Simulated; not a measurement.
# Cu2Sb3: from a guess to a relaxed structure, part 2 of 3

Where does this trial cell of Cu2Sb3 go when cell and atoms are let free?

DFT PBE, scalar-relativistic, plane waves, PAW.

### Step 3. A loose first relaxation

File input.yaml:

```yaml
crystal:
  lattice:
    - [3.33735146, 0.0, 0.0]
    - [-1.66867573, 2.89023115, 0.0]
    - [0.0, 0.0, 7.98330885]
  atoms:
    - { symbol: Cu, position: [0.33333333, 0.66666667, 0.5] }
    - { symbol: Cu, position: [0.66666667, 0.33333333, 0.5] }
    - { symbol: Sb, position: [0.5, 0.0, 0.0] }
    - { symbol: Sb, position: [0.0, 0.5, 0.0] }
    - { symbol: Sb, position: [0.5, 0.5, 0.0] }
basis:
  ecutwfc: 420
kpoints:
  mp_grid: { grid: [6, 6, 2] }
hamiltonian:
  xc: pbe
scf:
  occupations: { method: gaussian, width: 0.1 }
  lower_state_search: "off"
output:
  forces: true
  stress: true
  eigenvalues: true
relax:
  adjacent_minimum: "off"
  f_tol: 0.04
  max_steps: 70
  cell: { stress_tol: 0.4 }
```

On the command line:

```console
$ dft run input.yaml --threads 1 --pin off --max-ram 2560MiB --backend cpu --events-out ev --progress --plain --runs-dir out
```

Output:

```text
Warning: RAYON_NUM_THREADS=1 ignored (pool sized by the plan → 1); use --threads N
Engine: dft, x86_64-unknown-linux-gnu
Pseudopotentials: kind: paw
Pseudopotential: Cu, paw, valence charge 19, recommended cutoff 420 eV (normal), Cu.paw
Pseudopotential: Sb, paw, valence charge 15, recommended cutoff 420 eV (normal), Sb.paw
Functional definition: PBE
  parameter kappa = 0.804
  parameter beta = 0.06672455060314922
  exchange = pbe_x(kappa = kappa, mu = beta*pi^2/3)
  correlation = pbe_c(beta = beta)
Crystal: 5 atoms, lattice volume = 77.005 Å³
Basis set: ecut = 420 eV, 1539 PW (Γ), exchange–correlation on 48×48×108 points (8 copies of the dense FFT grid, shifted against one another)
Bands: 50, of which v1, the nominal top of the filled ones, is band 42 counted from 1 (41 counted from 0)
Symmetry: 24 space group operations
Space group: P6/mmm (ITA 191), of the structure as read, at distance tolerance 4.3e-5 Å
k-points: 14 of 72
Non-local potential: Cu, projectors of the file, l = 0: 3, l = 1: 2, l = 2: 3, l = 3: 1
Non-local potential: Sb, projectors of the file, l = 0: 2, l = 1: 2, l = 2: 2, l = 3: 2
PAW form: soft (Blöchl's): semilocal exchange-correlation on the pseudo side does not see the compensation charge
PAW one-centre angular grid: Cu, 590 points (default); XC on 64 Gauss nodes
PAW one-centre angular grid: Sb, 590 points (default); XC on 64 Gauss nodes
Initial density: superposition of atomic densities (neutral atoms: chi_scale 0, normalization atom), corrected by the library's trained network
Initial wavefunctions: pseudopotential atomic-orbital guess
Functional: x = pbe(κ = 0.804, μ = 0.2195149727645171), c = pbe(β = 0.06672455060314922)
SCF iter   1: F=—  HF=-32543.383108 eV  |F-HF|=—  |Δ(HF+E_count)|=         —  Δρ=8.69e-2  dr2=1.47e1  ethr=1.77e-3  ⟨swp⟩=22.6  Hψ=5561  notcnv=0  defer=3
preconditioner: auto → LDOS  [metal: Δε(μ)=0.053 eV  Ē_g=10.537 eV  σ=0.100 eV  W_gap=0.29  n_scr=36 (ndim 8)  ℏωp=25.7 eV  f_vac=0.082  D(μ)=3.24/eV (n_scr^D=36)  β→1.0]
SCF iter   2: F=—  HF=-32541.699529 eV  |F-HF|=—  |Δ(HF+E_count)|=    1.68e0  Δρ=6.61e-2  dr2=7.78e0  ethr=1.77e-3  ⟨swp⟩=7.8  Hψ=2212  notcnv=0  defer=36
SCF iter   3: F=—  HF=-32540.667944 eV  |F-HF|=—  |Δ(HF+E_count)|=    1.03e0  Δρ=3.15e-2  dr2=5.01e-1  ethr=1.77e-3  ⟨swp⟩=6.1  Hψ=1754  notcnv=0  defer=30
SCF iter   4: F=—  HF=-32540.612313 eV  |F-HF|=—  |Δ(HF+E_count)|=   5.56e-2  Δρ=1.89e-2  dr2=2.27e-1  ethr=6.03e-4  ⟨swp⟩=3.6  Hψ=1375  notcnv=0  defer=29
SCF iter   5: F=—  HF=-32540.594895 eV  |F-HF|=—  |Δ(HF+E_count)|=   1.74e-2  Δρ=9.39e-3  dr2=6.45e-2  ethr=2.74e-4  ⟨swp⟩=2.4  Hψ=882  notcnv=0  defer=29
SCF iter   6: F=—  HF=-32540.592247 eV  |F-HF|=—  |Δ(HF+E_count)|=   2.65e-3  Δρ=2.53e-3  dr2=3.09e-3  ethr=7.78e-5  ⟨swp⟩=2.0  Hψ=929  notcnv=0  defer=29
SCF iter   7: F=—  HF=-32540.591984 eV  |F-HF|=—  |Δ(HF+E_count)|=   2.63e-4  Δρ=4.33e-4  dr2=1.08e-4  ethr=3.72e-6  ⟨swp⟩=3.2  Hψ=1298  notcnv=0  defer=29
SCF iter   8: F=—  HF=-32540.592028 eV  |F-HF|=—  |Δ(HF+E_count)|=   4.45e-5  Δρ=1.34e-4  dr2=1.56e-5  ethr=1.30e-7  ⟨swp⟩=3.0  Hψ=1202  notcnv=0  defer=29
SCF iter   9: F=—  HF=-32540.592022 eV  |F-HF|=—  |Δ(HF+E_count)|=   6.10e-6  Δρ=2.49e-5  dr2=5.21e-7  ethr=1.88e-8  ⟨swp⟩=3.1  Hψ=1095  notcnv=0  defer=29
SCF iter  10: F=-32540.592022 eV  HF=-32540.592022 eV  |F-HF|=2.02e-8  |Δ(HF+E_count)|=   8.10e-9  Δρ=5.45e-6  dr2=3.85e-8  ethr=1.20e-10  ⟨swp⟩=24.7  Hψ=5035  notcnv=0
SCF 1 converged in 10 iterations: F = -32540.592022 eV  dr2 = 3.85e-8
relax step   1: F+E_penalty+E_count = -32540.59202207 eV  Δ(F+E_penalty+E_count) = +0.000e0 eV  max|allowed force component| = 3.072e-16 eV/Å  Δτ_max = 0.0000 Å  P = +642.820 GPa  Ω = 77.005 Å³  (10 SCF iters, dr2 threshold 1.00e-7 eV, accepted)
[... from here on, the SCF cycles and remarks between the steps are left out ...]
relax step   2: F+E_penalty+E_count = -32580.45465809 eV  Δ(F+E_penalty+E_count) = -3.986e1 eV  max|allowed force component| = 1.443e-16 eV/Å  Δτ_max = 0.0000 Å  P = +471.690 GPa  Ω = 84.659 Å³  energy of the carried Pulay correction = -4.099e-2 eV  (9 SCF iters, dr2 threshold 5.00e-7 eV, accepted)
relax step   3: F+E_penalty+E_count = -32610.90156300 eV  Δ(F+E_penalty+E_count) = -3.045e1 eV  max|allowed force component| = 1.240e-16 eV/Å  Δτ_max = 0.0000 Å  P = +338.878 GPa  Ω = 92.648 Å³  energy of the carried Pulay correction = -7.999e-2 eV  (8 SCF iters, dr2 threshold 5.00e-7 eV, accepted)
relax step   4: F+E_penalty+E_count = -32633.65071047 eV  Δ(F+E_penalty+E_count) = -2.275e1 eV  max|allowed force component| = 1.480e-16 eV/Å  Δτ_max = 0.0000 Å  P = +242.165 GPa  Ω = 100.969 Å³  energy of the carried Pulay correction = -1.171e-1 eV  (8 SCF iters, dr2 threshold 5.00e-7 eV, accepted)
relax step   5: F+E_penalty+E_count = -32651.05142879 eV  Δ(F+E_penalty+E_count) = -1.740e1 eV  max|allowed force component| = 7.401e-17 eV/Å  Δτ_max = 0.0000 Å  P = +174.760 GPa  Ω = 106.579 Å³  energy of the carried Pulay correction = -1.417e-1 eV  (8 SCF iters, dr2 threshold 5.00e-7 eV, accepted)
relax step   6: F+E_penalty+E_count = -32663.12309655 eV  Δ(F+E_penalty+E_count) = -1.207e1 eV  max|allowed force component| = 1.758e-17 eV/Å  Δτ_max = 0.0000 Å  P = +116.549 GPa  Ω = 115.211 Å³  energy of the carried Pulay correction = -1.750e-1 eV  (8 SCF iters, dr2 threshold 5.00e-7 eV, accepted)
relax step   7: F+E_penalty+E_count = -32671.27211760 eV  Δ(F+E_penalty+E_count) = -8.149e0 eV  max|allowed force component| = 4.163e-18 eV/Å  Δτ_max = 0.0000 Å  P = +67.850 GPa  Ω = 123.977 Å³  energy of the carried Pulay correction = -2.063e-1 eV  (8 SCF iters, dr2 threshold 5.00e-7 eV, accepted)
relax step   8: F+E_penalty+E_count = -32675.93434680 eV  Δ(F+E_penalty+E_count) = -4.662e0 eV  max|allowed force component| = 3.053e-17 eV/Å  Δτ_max = 0.0000 Å  P = +26.495 GPa  Ω = 130.143 Å³  energy of the carried Pulay correction = -2.280e-1 eV  (9 SCF iters, dr2 threshold 5.00e-7 eV, accepted)
relax step   9: F+E_penalty+E_count = -32677.42356555 eV  Δ(F+E_penalty+E_count) = -1.489e0 eV  max|allowed force component| = 1.110e-16 eV/Å  Δτ_max = 0.0000 Å  P = +2.719 GPa  Ω = 128.997 Å³  energy of the carried Pulay correction = -2.268e-1 eV  (7 SCF iters, dr2 threshold 5.00e-7 eV, accepted)
relax step  10: F+E_penalty+E_count = -32677.97440897 eV  Δ(F+E_penalty+E_count) = -5.508e-1 eV  max|allowed force component| = 2.345e-17 eV/Å  Δτ_max = 0.0000 Å  P = -1.421 GPa  Ω = 123.324 Å³  energy of the carried Pulay correction = -2.102e-1 eV  (7 SCF iters, dr2 threshold 5.00e-7 eV, accepted)
relax step  11: F+E_penalty+E_count = -32678.54470428 eV  Δ(F+E_penalty+E_count) = -5.703e-1 eV  max|allowed force component| = 3.238e-17 eV/Å  Δτ_max = 0.0000 Å  P = -2.692 GPa  Ω = 116.832 Å³  energy of the carried Pulay correction = -1.896e-1 eV  (6 SCF iters, dr2 threshold 5.00e-7 eV, accepted)
relax step  12: F+E_penalty+E_count = -32679.19817543 eV  Δ(F+E_penalty+E_count) = -6.535e-1 eV  max|allowed force component| = 8.142e-17 eV/Å  Δτ_max = 0.0000 Å  P = -3.676 GPa  Ω = 110.130 Å³  energy of the carried Pulay correction = -1.667e-1 eV  (7 SCF iters, dr2 threshold 5.00e-7 eV, accepted)
relax step  13: F+E_penalty+E_count = -32680.02870876 eV  Δ(F+E_penalty+E_count) = -8.305e-1 eV  max|allowed force component| = 7.401e-17 eV/Å  Δτ_max = 0.0000 Å  P = -3.878 GPa  Ω = 103.363 Å³  energy of the carried Pulay correction = -1.418e-1 eV  (7 SCF iters, dr2 threshold 5.00e-7 eV, accepted)
relax step  14: F+E_penalty+E_count = -32680.65733143 eV  Δ(F+E_penalty+E_count) = -6.286e-1 eV  max|allowed force component| = 7.401e-17 eV/Å  Δτ_max = 0.0000 Å  P = -2.233 GPa  Ω = 96.557 Å³  energy of the carried Pulay correction = -1.146e-1 eV  (7 SCF iters, dr2 threshold 5.00e-7 eV, accepted)
relax step  15: F+E_penalty+E_count = -32680.70571630 eV  Δ(F+E_penalty+E_count) = -4.838e-2 eV  max|allowed force component| = 1.610e-16 eV/Å  Δτ_max = 0.0000 Å  P = +3.557 GPa  Ω = 90.194 Å³  energy of the carried Pulay correction = -8.711e-2 eV  (7 SCF iters, dr2 threshold 5.00e-7 eV, accepted)
relax step  16: F+E_penalty+E_count = -32680.76941680 eV  Δ(F+E_penalty+E_count) = -6.370e-2 eV  max|allowed force component| = 1.111e-16 eV/Å  Δτ_max = 0.0000 Å  P = -0.469 GPa  Ω = 93.618 Å³  energy of the carried Pulay correction = -1.022e-1 eV  (7 SCF iters, dr2 threshold 5.00e-7 eV, accepted)
relax step  17: F+E_penalty+E_count = -32680.77508527 eV  Δ(F+E_penalty+E_count) = -5.668e-3 eV  max|allowed force component| = 7.216e-17 eV/Å  Δτ_max = 0.0000 Å  P = +0.013 GPa  Ω = 93.026 Å³  energy of the carried Pulay correction = -9.964e-2 eV  (5 SCF iters, dr2 threshold 5.00e-7 eV, accepted)
relax step  18: F+E_penalty+E_count = -32688.89835297 eV  Δ(F+E_penalty+E_count) = -8.123e0 eV  max|allowed force component| = 1.110e-16 eV/Å  Δτ_max = 0.0000 Å  P = +78.679 GPa  Ω = 93.026 Å³  stress off target by 1.16e2 GPa  SCF on the basis re-selected at this cell (its energy is not comparable with the rows above)  (11 SCF iters)
relax step  19: F+E_penalty+E_count = -32693.02829746 eV  Δ(F+E_penalty+E_count) = -4.130e0 eV  max|allowed force component| = 5.551e-17 eV/Å  Δτ_max = 0.0000 Å  P = +55.124 GPa  Ω = 99.385 Å³  energy of the carried Pulay correction = -4.663e-3 eV  (7 SCF iters, dr2 threshold 5.00e-7 eV, accepted)
relax step  20: F+E_penalty+E_count = -32695.95946673 eV  Δ(F+E_penalty+E_count) = -2.931e0 eV  max|allowed force component| = 7.864e-17 eV/Å  Δτ_max = 0.0000 Å  P = +37.726 GPa  Ω = 106.071 Å³  energy of the carried Pulay correction = -1.141e-2 eV  (7 SCF iters, dr2 threshold 5.00e-7 eV, accepted)
relax step  21: F+E_penalty+E_count = -32697.95541352 eV  Δ(F+E_penalty+E_count) = -1.996e0 eV  max|allowed force component| = 2.197e-17 eV/Å  Δτ_max = 0.0000 Å  P = +24.419 GPa  Ω = 113.215 Å³  energy of the carried Pulay correction = -2.039e-2 eV  (7 SCF iters, dr2 threshold 5.00e-7 eV, accepted)
relax step  22: F+E_penalty+E_count = -32699.25589945 eV  Δ(F+E_penalty+E_count) = -1.300e0 eV  max|allowed force component| = 4.626e-18 eV/Å  Δτ_max = 0.0000 Å  P = +14.313 GPa  Ω = 120.099 Å³  energy of the carried Pulay correction = -2.840e-2 eV  (8 SCF iters, dr2 threshold 5.00e-7 eV, accepted)
relax step  23: F+E_penalty+E_count = -32700.00013018 eV  Δ(F+E_penalty+E_count) = -7.442e-1 eV  max|allowed force component| = 5.204e-18 eV/Å  Δτ_max = 0.0000 Å  P = +7.401 GPa  Ω = 124.334 Å³  energy of the carried Pulay correction = -3.285e-2 eV  (8 SCF iters, dr2 threshold 5.00e-7 eV, accepted)
relax step  24: F+E_penalty+E_count = -32700.21476029 eV  Δ(F+E_penalty+E_count) = -2.146e-1 eV  max|allowed force component| = 5.435e-18 eV/Å  Δτ_max = 0.0000 Å  P = -1.159 GPa  Ω = 132.420 Å³  energy of the carried Pulay correction = -4.088e-2 eV  (7 SCF iters, dr2 threshold 5.00e-7 eV, accepted)
relax step  25: F+E_penalty+E_count = -32700.22719234 eV  Δ(F+E_penalty+E_count) = -1.243e-2 eV  max|allowed force component| = 9.252e-18 eV/Å  Δτ_max = 0.0000 Å  P = -0.049 GPa  Ω = 130.636 Å³  energy of the carried Pulay correction = -3.913e-2 eV  (6 SCF iters, dr2 threshold 5.00e-7 eV, accepted)
relax step  26: F+E_penalty+E_count = -32700.73444458 eV  Δ(F+E_penalty+E_count) = -5.073e-1 eV  max|allowed force component| = 1.365e-17 eV/Å  Δτ_max = 0.0000 Å  P = +5.910 GPa  Ω = 130.636 Å³  stress off target by 8.57e0 GPa  SCF on the basis re-selected at this cell (its energy is not comparable with the rows above)  (8 SCF iters)
relax step  27: F+E_penalty+E_count = -32701.06963976 eV  Δ(F+E_penalty+E_count) = -3.352e-1 eV  max|allowed force component| = 1.110e-16 eV/Å  Δτ_max = 0.0000 Å  P = +5.653 GPa  Ω = 131.182 Å³  energy of the carried Pulay correction = -1.108e-4 eV  (7 SCF iters, dr2 threshold 5.00e-7 eV, accepted)
relax step  28: F+E_penalty+E_count = -32701.42758699 eV  Δ(F+E_penalty+E_count) = -3.579e-1 eV  max|allowed force component| = 1.850e-16 eV/Å  Δτ_max = 0.0000 Å  P = +4.179 GPa  Ω = 133.918 Å³  energy of the carried Pulay correction = -9.609e-4 eV  (7 SCF iters, dr2 threshold 5.00e-7 eV, accepted)
relax step  29: F+E_penalty+E_count = -32701.74911081 eV  Δ(F+E_penalty+E_count) = -3.215e-1 eV  max|allowed force component| = 3.701e-16 eV/Å  Δτ_max = 0.0000 Å  P = +4.698 GPa  Ω = 132.576 Å³  energy of the carried Pulay correction = -4.562e-4 eV  (6 SCF iters, dr2 threshold 5.00e-7 eV, accepted)
relax step  30: F+E_penalty+E_count = -32701.89539813 eV  Δ(F+E_penalty+E_count) = -1.463e-1 eV  max|allowed force component| = 1.480e-16 eV/Å  Δτ_max = 0.0000 Å  P = +1.444 GPa  Ω = 139.195 Å³  energy of the carried Pulay correction = -2.872e-3 eV  (7 SCF iters, dr2 threshold 5.00e-7 eV, accepted)
relax step  31: F+E_penalty+E_count = -32701.91243392 eV  Δ(F+E_penalty+E_count) = -1.704e-2 eV  max|allowed force component| = 2.776e-16 eV/Å  Δτ_max = 0.0000 Å  P = +0.137 GPa  Ω = 142.329 Å³  energy of the carried Pulay correction = -4.230e-3 eV  (7 SCF iters, dr2 threshold 5.00e-7 eV, accepted)
relax step  32: F+E_penalty+E_count = -32701.94786256 eV  Δ(F+E_penalty+E_count) = -3.543e-2 eV  max|allowed force component| = 2.961e-16 eV/Å  Δτ_max = 0.0000 Å  P = +0.664 GPa  Ω = 142.329 Å³  stress off target by 1.14e0 GPa  SCF on the basis re-selected at this cell (its energy is not comparable with the rows above)  (8 SCF iters)
relax step  33: F+E_penalty+E_count = -32701.98305637 eV  Δ(F+E_penalty+E_count) = -3.519e-2 eV  max|allowed force component| = 1.480e-16 eV/Å  Δτ_max = 0.0000 Å  P = -0.045 GPa  Ω = 145.306 Å³  energy of the carried Pulay correction = -7.965e-4 eV  (6 SCF iters, dr2 threshold 5.00e-7 eV, accepted)
relax step  34: F+E_penalty+E_count = -32701.94425699 eV  Δ(F+E_penalty+E_count) = +3.880e-2 eV  max|allowed force component| = 3.701e-16 eV/Å  Δτ_max = 0.0000 Å  P = -0.388 GPa  Ω = 147.663 Å³  energy of the carried Pulay correction = -1.433e-3 eV  (6 SCF iters, dr2 threshold 5.00e-7 eV, rejected (line search))
relax step  35: F+E_penalty+E_count = -32701.98813246 eV  Δ(F+E_penalty+E_count) = -5.076e-3 eV  max|allowed force component| = 9.252e-17 eV/Å  Δτ_max = 0.0000 Å  P = -0.104 GPa  Ω = 145.813 Å³  energy of the carried Pulay correction = -9.162e-4 eV  (7 SCF iters, accepted)
relax step  36: F+E_penalty+E_count = -32701.98874426 eV  Δ(F+E_penalty+E_count) = -6.118e-4 eV  max|allowed force component| = 1.295e-16 eV/Å  Δτ_max = 0.0000 Å  P = -0.115 GPa  Ω = 145.813 Å³  stress off target by 2.11e-1 GPa  SCF on the basis re-selected at this cell (its energy is not comparable with the rows above)  (6 SCF iters)
basis re-selected at this cell: Δ(F+E_penalty+E_count) = -6.118e-4 eV, ΔP = -0.011 GPa vs the last step (what re-selecting the basis moved, of the pressure what is left beyond the Pulay correction that the steps carried, after the strain that the cell walked since its last selection, with what the two solves' SCF thresholds leave and, on support functions, any second-order correction that the steps lacked; it is no measure of the basis error at this ecutwfc). The dense FFT grid was sized anew with the basis: this SCF ran on 45×45×27 points, the steps before it on 45×45×30, so part of this shift can come from that change (see relax.cell in the input reference). This SCF's stress stands 2.11e-1 GPa from its target on what of the cell is left free (relax.cell.stress_tol is 4.00e-1 GPa) and its largest allowed force component is 1.30e-16 eV/Å (relax.f_tol is 4.00e-2 eV/Å): within both
SCF converged after 6 iterations
Free energy (F): -32701.988744 eV
Harris-Foulkes:  -32701.988744 eV  (|F-HF|=2.55e-9)
Internal energy: -32701.973731 eV  (E = F + TS)
E sigma→0 (E₀):  -32701.981238 eV
Entropy (-TS):   -0.015013 eV (-3.003 meV/atom)
Fermi energy:    8.059992 eV
--- Per-component energies (eV) ---
  E_band       = -1659.273979
  E_kinetic    = 1219.926671
  E_local      = -18964.362088  (includes V_loc(G=0)·N_el)
  E_nonlocal   = 1878.723067
  E_hartree    = 8565.139625
  E_xc         = -591.034968
  E_vxc        = -515.240336  (∫ρ·V_xc dr)
  E_paw        = -17063.443963  (= ΣΔE_a)
  E_vpaw       = -2408.603467  (= ΣTr[D̂ρ^β])
  E_aug_tail   = 0.000560  (compensation charges beyond the density's cutoff)
  E_ewald      = -7746.922634
  E_smearing   = -0.015013  (= −TS)
  E_closure    = 0.000000  (closes the sum)
  Σ components = -32701.988744   (vs F -32701.988744, Δ=0.00e0)
--- Forces (eV/Å), atoms counted from 1 ---
  atom   1  Cu     0.00000000    -0.00000000     0.00000000
  atom   2  Cu     0.00000000     0.00000000    -0.00000000
  atom   3  Sb     0.00000000    -0.00000000     0.00000000
  atom   4  Sb    -0.00000000    -0.00000000     0.00000000
  atom   5  Sb     0.00000000    -0.00000000     0.00000000
  max |Σ_I F_I| component: 1.85e-17 eV/Å
--- Stress (GPa, compression-positive) ---
       -0.210867       0.000000      -0.000000
        0.000000      -0.210867       0.000000
       -0.000000       0.000000       0.076545
  P = ⅓ Tr σ = -0.1151 GPa (-1.151 kbar)
--- Band table (eV; the first three rows and the last of 14) ---
  k-point 0: bands = ["-105.0007", "-105.0007", "-62.4676", "-62.4676", "-62.3495", "-62.3495", "-62.3493", "-62.3493", "-21.1892", "-21.1574", "-21.1554", "-21.1554", "-21.1246", "-21.1246", "-21.0989", "-21.0807", "-21.0807", "-21.0777", "-21.0777", "-21.0775", "-21.0775", "-21.0663", "-21.0375", "-3.8195", "-0.6685", "-0.6685", "1.0562", "4.2538", "4.2538", "4.2548", "4.2548", "4.4689", "4.7183", "4.7183", "4.9668", "4.9668", "5.1570", "5.3870", "5.3870", "6.3135", "9.7262", "10.3455", "10.3455", "10.8062", "10.8728", "11.1242", "11.1242", "12.2198", "13.4072", "13.4876"]
[... 3 lines left out ...]
--- Relaxed structure (32 steps of the walk, 31 accepted, 4 SCFs on fresh bases) ---
  F+E_penalty+E_count = -32701.98874426 eV   max|allowed force component| = 1.295e-16 eV/Å   (the final SCF, on the basis selected at the relaxed cell)
  cell:  # Å, volume = 145.8130 Å³
    - [6.533161603733193, -4.931391083715634e-33, 2.1906413551062628e-33]
    - [-3.2665808018665965, 5.657883915862028, -2.834375819652222e-33]
    - [5.240253151053509e-33, -4.803565388479156e-33, 3.9447447072810276]
  atoms:
    - { symbol: Cu, position: [0.33333333333333337, 0.6666666666666667, 0.5] }
    - { symbol: Cu, position: [0.6666666666666667, 0.33333333333333337, 0.5] }
    - { symbol: Sb, position: [0.5, -1.3414476683101192e-34, 0.0] }
    - { symbol: Sb, position: [1.3565600907040172e-67, 0.5, -4.276423536147513e-50] }
    - { symbol: Sb, position: [0.5, 0.5, -4.276423536147513e-50] }
```

Run time: 2.2 min. Hardware: 1 thread of Intel Xeon Platinum 8488C (Sapphire Rapids), shared host; peak memory 0.51 GiB.

Step by step:

| step | E - E(step 1) (eV/cell) | largest force component (eV/Å) | pressure (GPa) | volume (Å³) |
| --- | --- | --- | --- | --- |
| 1 | 0.0000 | 0.0000 | 642.82 | 77.00 |
| 2 | -39.8626 | 0.0000 | 471.69 | 84.66 |
| 3 | -70.3095 | 0.0000 | 338.88 | 92.65 |
| 4 | -93.0587 | 0.0000 | 242.17 | 100.97 |
| 5 | -110.4594 | 0.0000 | 174.76 | 106.58 |
| 6 | -122.5311 | 0.0000 | 116.55 | 115.21 |
| 7 | -130.6801 | 0.0000 | 67.85 | 123.98 |
| 8 | -135.3423 | 0.0000 | 26.49 | 130.14 |
| 9 | -136.8315 | 0.0000 | 2.72 | 129.00 |
| 10 | -137.3824 | 0.0000 | -1.42 | 123.32 |
| 11 | -137.9527 | 0.0000 | -2.69 | 116.83 |
| 12 | -138.6062 | 0.0000 | -3.68 | 110.13 |
| 13 | -139.4367 | 0.0000 | -3.88 | 103.36 |
| 14 | -140.0653 | 0.0000 | -2.23 | 96.56 |
| 15 | -140.1137 | 0.0000 | 3.56 | 90.19 |
| 16 | -140.1774 | 0.0000 | -0.47 | 93.62 |
| 17 | -140.1831 | 0.0000 | 0.01 | 93.03 |
| 18 | -148.3063 | 0.0000 | 78.68 | 93.03 |
| 19 | -152.4363 | 0.0000 | 55.12 | 99.39 |
| 20 | -155.3674 | 0.0000 | 37.73 | 106.07 |
| 21 | -157.3634 | 0.0000 | 24.42 | 113.21 |
| 22 | -158.6639 | 0.0000 | 14.31 | 120.10 |
| 23 | -159.4081 | 0.0000 | 7.40 | 124.33 |
| 24 | -159.6227 | 0.0000 | -1.16 | 132.42 |
| 25 | -159.6352 | 0.0000 | -0.05 | 130.64 |
| 26 | -160.1424 | 0.0000 | 5.91 | 130.64 |
| 27 | -160.4776 | 0.0000 | 5.65 | 131.18 |
| 28 | -160.8356 | 0.0000 | 4.18 | 133.92 |
| 29 | -161.1571 | 0.0000 | 4.70 | 132.58 |
| 30 | -161.3034 | 0.0000 | 1.44 | 139.19 |
| 31 | -161.3204 | 0.0000 | 0.14 | 142.33 |
| 32 | -161.3558 | 0.0000 | 0.66 | 142.33 |
| 33 | -161.3910 | 0.0000 | -0.05 | 145.31 |
| 34 | -161.3522 | 0.0000 | -0.39 | 147.66 |
| 35 | -161.3961 | 0.0000 | -0.10 | 145.81 |
| 36 | -161.3967 | 0.0000 | -0.12 | 145.81 |

Step 1 is the start. Steps 18, 26, 32, 36 each repeat the geometry before them on a plane-wave basis chosen anew, so the energy can jump there without any move. Step 34 was tried and not accepted.

|  | before | after | change |
| --- | --- | --- | --- |
| a (Å) | 3.337 | 6.533 | +95.8 % |
| b (Å) | 3.337 | 6.533 | +95.8 % |
| c (Å) | 7.983 | 3.945 | -50.6 % |
| volume (Å³/atom) | 15.40 | 29.16 | +89.4 % |
| shortest distance (Å) | 1.669 | 2.729 | +63.5 % |
| space group (0.01 Å) | P6/mmm | P6/mmm | same |

Forces and stress were held to the start's 24 operations: a distortion of lower symmetry was not tested.

(Part 2 of 3 ends here.)
